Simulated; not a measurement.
Run this with the program, Python API and show what comes out.

Contents of `c4h5cl.xyz`:
```text
10

C     2.12870    0.16740    0.14960
C     0.90210   -0.17580   -0.09710
C    -0.32700   -0.52000   -0.34990
C    -1.53650    0.14120    0.22210
Cl   -2.59710    0.69520   -1.09100
H     2.58370    1.00340   -0.36970
H     2.72480   -0.38300    0.86850
H    -0.49680   -1.37090   -1.00370
H    -2.10150   -0.56710    0.83470
H    -1.28040    1.00960    0.83650
```

Script `c4h5cl_bde.py`:
```python
import dft

params = {
    "basis": "def2-SVP",
    "xc": "b3lyp",
}


def energy(molecule, charge=0, unpaired=0):
    calc = (
        molecule.calculation()
        .basis(gaussian=params["basis"])
        .functional(params["xc"])
    )
    if charge:
        calc = calc.charge(charge)
    if unpaired:
        calc = calc.spin("collinear", total=unpaired)
    report = calc.run(threads=1, pin="off").report
    if report["published_state_doubts"]:
        print("  doubts:", report["published_state_doubts"])
    return report["free_energy_ev"]

def without(molecule, index):
    rest = dft.Crystal.molecule()
    for i, site in enumerate(molecule.cartesian_sites):
        if i != index:
            rest = rest.atom(site.symbol, site.position_ang)
    return rest

mol = dft.Crystal.molecule_from_extxyz("c4h5cl.xyz")

whole = energy(mol, 0)
hydrogen = energy(dft.Crystal.molecule().atom("H", (0, 0, 0)), 0, 1)
print(f"E(molecule) = {whole:.5f} eV, E(H) = {hydrogen:.5f} eV")
for index in [6, 7, 9]:
    radical = energy(without(mol, index), 0, 1)
    print(f"H{index}: homolysis {(radical + hydrogen - whole):.3f} eV")
    anion = energy(without(mol, index), -1)
    print(f"H{index}: loss of a proton {(anion - whole):.3f} eV")
```

`python c4h5cl_bde.py` gives:
```text
E(molecule) = -16743.78308 eV, E(H) = -13.63995 eV
H6: homolysis 4.679 eV
H6: loss of a proton 17.071 eV
H7: homolysis 4.684 eV
H7: loss of a proton 17.104 eV
H9: homolysis 4.693 eV
H9: loss of a proton 18.001 eV
```

What to keep in mind:
- Total energies depend on the basis set; only differences at equal settings carry meaning.
- The geometry is a force-field or estimated start, not a minimum of this method, and the basis set is short of its limit. All parts are taken at fixed geometry, without zero-point energy.
- b3lyp holds the VWN-RPA fit, as in Gaussian; the form of ORCA and Turbomole is b3lyp5.
- Anions want diffuse functions, which this basis lacks.
- The whole script took 28 s on 1 thread of Arm Neoverse V2, on a shared host, peak memory 0.3 GiB.
